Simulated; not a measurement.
**TaW2: a trial structure relaxed**

Aim: relax TaW2 from this start, CaC2 type (I4/mmm, No. 139), and see where it ends.

Program: an electronic-structure code. Level of theory: DFT PBE, scalar-relativistic, plane waves, PAW. These are calculated values, not measurements.

## Step 1: Starting point

The structure is tetragonal, space group I4/mmm (No. 139). Conventional cell: a = 3.970 Å, b = 3.970 Å, c = 6.511 Å, α = 90.00°, β = 90.00°, γ = 90.00°. Ta (site symmetry 4/mmm) is surrounded by 10 W at 2.65 to 2.87 Å. W (site symmetry 4mm) is surrounded by 1 W at 1.21 Å.

As a file:

```
CELL_PARAMETERS angstrom
-1.98481 1.98481 3.25530
1.98481 -1.98481 3.25530
1.98481 1.98481 -3.25530
ATOMIC_POSITIONS crystal
Ta 0.00000 0.00000 0.00000
W 0.59300 0.59300 0.00000
W 0.40700 0.40700 0.00000
```

## Step 2: Probe: one point at the start

Contents of input.yaml:

```yaml
crystal:
  lattice:
    - [-1.9848137844, 1.9848137844, 3.2552987003]
    - [1.9848137844, -1.9848137844, 3.2552987003]
    - [1.9848137844, 1.9848137844, -3.2552987003]
  atoms:
    - { symbol: Ta, position: [0.0, 0.0, 0.0] }
    - { symbol: W, position: [0.593, 0.593, 0.0] }
    - { symbol: W, position: [0.407, 0.407, 0.0] }
basis:
  ecutwfc: 420
kpoints:
  mp_grid: { grid: [6, 6, 6] }
hamiltonian:
  xc: pbe
scf:
  occupations: { method: gaussian, width: 0.1 }
  lower_state_search: "off"
output:
  forces: true
  stress: true
  eigenvalues: true
```

Run with:

```bash
$ dft run input.yaml --threads 1 --pin off --max-ram 2560MiB --backend cpu --events-out ev --progress --plain --runs-dir out
```

The log of the run (excerpt; [...] marks lines left out):

```text
[...]
SCF converged after 10 iterations
Free energy (F): -30588.307850 eV
[...]
E sigma→0 (E₀):  -30588.300839 eV
Entropy (-TS):   -0.014021 eV (-4.674 meV/atom)
Fermi energy:    20.003344 eV
[...]
--- Forces (eV/Å), atoms counted from 1 ---
  atom   1  Ta     0.00000000     0.00000000    -0.00000000
  atom   2  W      0.00000000    -0.00000000   523.33944755
  atom   3  W      0.00000000    -0.00000000  -523.33944755
[...]
--- Stress (GPa, compression-positive) ---
       24.592713      -0.000000       0.000000
       -0.000000      24.592713       0.000000
        0.000000       0.000000    2025.681171
  P = ⅓ Tr σ = 691.6222 GPa (6916.222 kbar)
--- Band table (eV; the first three rows and the last of 30) ---
  k-point 0: bands = ["-71.1738", "-49.4290", "-47.8307", "-29.8958", "-27.5547", "-27.5547", "-14.5078", "-14.5078", "-14.3530", "-13.6677", "-13.6677", "0.1345", "10.4793", "12.5675", "12.8456", "14.7948", "14.7948", "15.2423", "19.2503", "19.2503", "21.3450", "21.6329", "24.0215", [...]
[...]
```

Wall time 7.3 s (1 thread of Intel Xeon Platinum 8259CL at 2.50GHz (Skylake/Cascade Lake), shared host); peak memory 0.4 GiB.

Read-out: pressure 691.6 GPa, largest force 523.34 eV/Å, gap on this mesh none (metal). With stress or forces this large, a rough relaxation on a coarse mesh goes ahead of the careful one.

(Continued in part 2 of 3.)
